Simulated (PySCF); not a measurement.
**One shape, several levels: SiH2Br2 (dibromosilane)**

We compute a comparison of 6 runs (HF/STO-3G, B2PLYP/def2-SVP, BLYP/def2-SVP, TPSS/def2-SVP, wB97M-V/def2-SVP, wB97X/def2-SVP) of SiH2Br2 (dibromosilane). 

Program for the calculation: PySCF 2.14.0.

2 further runs of the same task are left out: 2 set aside as unsound or not needed.

## (1) The system as given

SiH2Br2 has 5 atoms, charge 0, and is taken as a singlet. SMILES: `Br[SiH2]Br`. The coordinates come from a PBE0-D4/def2-TZVP relaxation.

Bond lengths: Br1–Si2 2.207 Å, Si2–Br3 2.207 Å, Si2–H4 1.476 Å, Si2–H5 1.476 Å. Angles: Br1–Si2–Br3 110.8°, Br1–Si2–H4 108.4°, Br1–Si2–H5 108.4°, Br3–Si2–H4 108.4°, Br3–Si2–H5 108.4°, H4–Si2–H5 112.5°.

## (2) A single-point energy at HF/STO-3G (run 1)

run.py reads:

```python
from pyscf import gto

molecule = gto.M(
    atom='''
Br    -3.160926    -2.341919     0.684667
Si     0.299011    -0.087475     0.103330
Br    -0.558546     3.428266    -1.969114
H      2.085180    -1.593474    -1.420526
H      1.335262     0.594583     2.601643
''',
    basis='sto-3g',
    unit='bohr',
    verbose=3,
    spin=0,
    max_memory=1860,
)

mf = molecule.RHF()
mf.conv_tol = 1e-10
mf.kernel()
if not mf.converged:
    mf = mf.newton().run(mf.mo_coeff, mf.mo_occ)

energy = mf.e_tot
print('E = %.10f Eh' % energy)
```

Run with:

```
$ OMP_NUM_THREADS=1 python run.py
```

The log of the run:

```text
converged SCF energy = -5376.19193227505
E = -5376.1919322751 Eh
```

Run time: 0.97 s. Hardware: 1 thread of Arm Neoverse V1, shared host; peak memory 0.12 GiB.

## (3) A single-point energy at B2PLYP/def2-SVP (run 2)

run.py reads:

```python
from pyscf import gto, dft, mp

molecule = gto.M(
    atom='''
Br  -1.672690  -1.239290   0.362310
Si   0.158230  -0.046290   0.054680
Br  -0.295570   1.814160  -1.042010
H    1.103430  -0.843230  -0.751710
H    0.706590   0.314640   1.376730
''',
    verbose=4,
    max_memory=1860,
    basis='def2-svp',
    spin=0,
)

ks = dft.RKS(molecule, xc='0.53*HF + 0.47*B88, 0.73*LYP')
ks.grids.level = 5
ks.conv_tol = 1e-10
ks.kernel()
if not ks.converged:
    ks = ks.newton().run(ks.mo_coeff, ks.mo_occ)

pt = mp.MP2(ks, frozen=23).run()
e_final = ks.e_tot + 0.27 * pt.e_corr
print('PT2 part  %.8f' % (0.27 * pt.e_corr))
print('E = %.10f Eh' % e_final)
```

Run with:

```
$ OMP_NUM_THREADS=1 python run.py
```

The log of the run:

```text
PySCF version 2.14.0

[... 73 lines left out ...]
converged SCF energy = -5437.26759855938
[... 1 line left out ...]
******** <class 'pyscf.mp.mp2.RMP2'> ********
nocc = 20, nmo = 69
frozen orbitals 23
E(RMP2) = -5437.93051513875  E_corr = -0.662916579368297
E(SCS-RMP2) = -5437.89100131957  E_corr = -0.623402760187034
E_corr(same-spin) = -0.198573617371065
E_corr(oppo-spin) = -0.464342961997232
PT2 part  -0.17898748
E = -5437.4465860358 Eh
```

Wall time 16 s (1 thread of Arm Neoverse V1, shared host); peak memory 0.49 GiB.

Run 3 isn't shown in full; the table further down has it.

## (4) The energy at TPSS/def2-SVP (run 4)

input.xyz reads:

```xyz
5
Br2H2Si
Br    -1.672690    -1.239290     0.362310
Si     0.158230    -0.046290     0.054680
Br    -0.295570     1.814160    -1.042010
H      1.103430    -0.843230    -0.751710
H      0.706590     0.314640     1.376730
```

job.py reads:

```python
from pyscf import gto, dft

mol = gto.Mole()
mol.atom = 'input.xyz'
mol.verbose = 3
mol.charge = 0
mol.basis = 'def2-svp'
mol.max_memory = 1860
mol.build()

ks = dft.RKS(mol, xc='tpss')
ks.conv_tol = 1e-10
ks.grids.level = 5
ks.kernel()
if not ks.converged:
    ks = ks.newton().run(ks.mo_coeff, ks.mo_occ)

energy = ks.e_tot
print('E = %.10f Eh' % energy)
```

Run with:

```
$ OMP_NUM_THREADS=1 python job.py
```

The log of the run:

```text
converged SCF energy = -5438.22545440521
E = -5438.2254544052 Eh
```

It took 28 s on 1 thread of Arm Neoverse V1, shared host; peak memory 0.49 GiB.

Run 5 isn't shown in full; the table further down has it.

## (5) The energy at wB97X/def2-SVP (run 6)

geometry.xyz reads:

```xyz
5

Br    -1.672690    -1.239290     0.362310
Si     0.158230    -0.046290     0.054680
Br    -0.295570     1.814160    -1.042010
H      1.103430    -0.843230    -0.751710
H      0.706590     0.314640     1.376730
```

run.py reads:

```python
from pyscf import gto, dft

mol = gto.M(
    atom='geometry.xyz',
    charge=0,
    basis='def2-svp',
    spin=0,
    max_memory=1860,
    verbose=3,
)

mf = dft.RKS(mol)
mf.xc = 'wb97x'
mf.grids.level = 5
mf.conv_tol = 1e-10
mf.kernel()
if not mf.converged:
    mf = mf.newton().run(mf.mo_coeff, mf.mo_occ)

etot = mf.e_tot
print('E = %.10f Eh' % etot)
```

Run with:

```
$ OMP_NUM_THREADS=1 python run.py
```

The log of the run:

```text
converged SCF energy = -5438.42666712222
E = -5438.4266671222 Eh
```

Run time: 28 s. Hardware: 1 thread of Arm Neoverse V1, shared host; peak memory 0.49 GiB.

## (6) The series

| run | level | frozen core orbitals | integration grid | energy (Eh) | dipole moment (D) | HOMO energy (eV) | LUMO energy (eV) | wall time |
| --- | --- | --- | --- | --- | --- | --- | --- | --- |
| 1 | HF/STO-3G | – | – | -5376.191932 | 2.27 | -8.65 | 7.89 | 0.97 s |
| 2 | B2PLYP/def2-SVP | 23 | 5 | -5437.446586 | 1.28 | -9.55 | 1.10 | 16 s |
| 3 | BLYP/def2-SVP | – | 5 | -5438.408152 | 0.99 | -6.96 | -1.02 | 15 s |
| 4 | TPSS/def2-SVP | – | 5 | -5438.225454 | 1.11 | -7.40 | -1.08 | 28 s |
| 5 | wB97M-V/def2-SVP | – | 5 | -5438.066098 | 1.21 | -10.70 | 1.70 | 75 s |
| 6 | wB97X/def2-SVP | – | 5 | -5438.426667 | 1.25 | -10.85 | 1.84 | 28 s |

## (7) Outcome

| quantity | value |
| --- | --- |
| run 6: total energy | -5438.42667 Eh |
| run 6: dipole moment | 1.25 D |
| run 6: HOMO energy | -10.85 eV |
| run 6: LUMO energy | 1.84 eV |
| run 6: HOMO–LUMO gap | 12.70 eV |

In words: The dipole moment (its size) runs from 0.99 D (BLYP/def2-SVP) to 2.27 D (HF/STO-3G). The two ends differ in method and basis. The HOMO–LUMO gap runs from 5.94 eV (BLYP/def2-SVP) to 16.54 eV (HF/STO-3G). Totals of different functionals can't be ranked against each other. In run 1 the basis is minimal, so the values are rough. All runs together took 2.7 min, the longest 75 s.
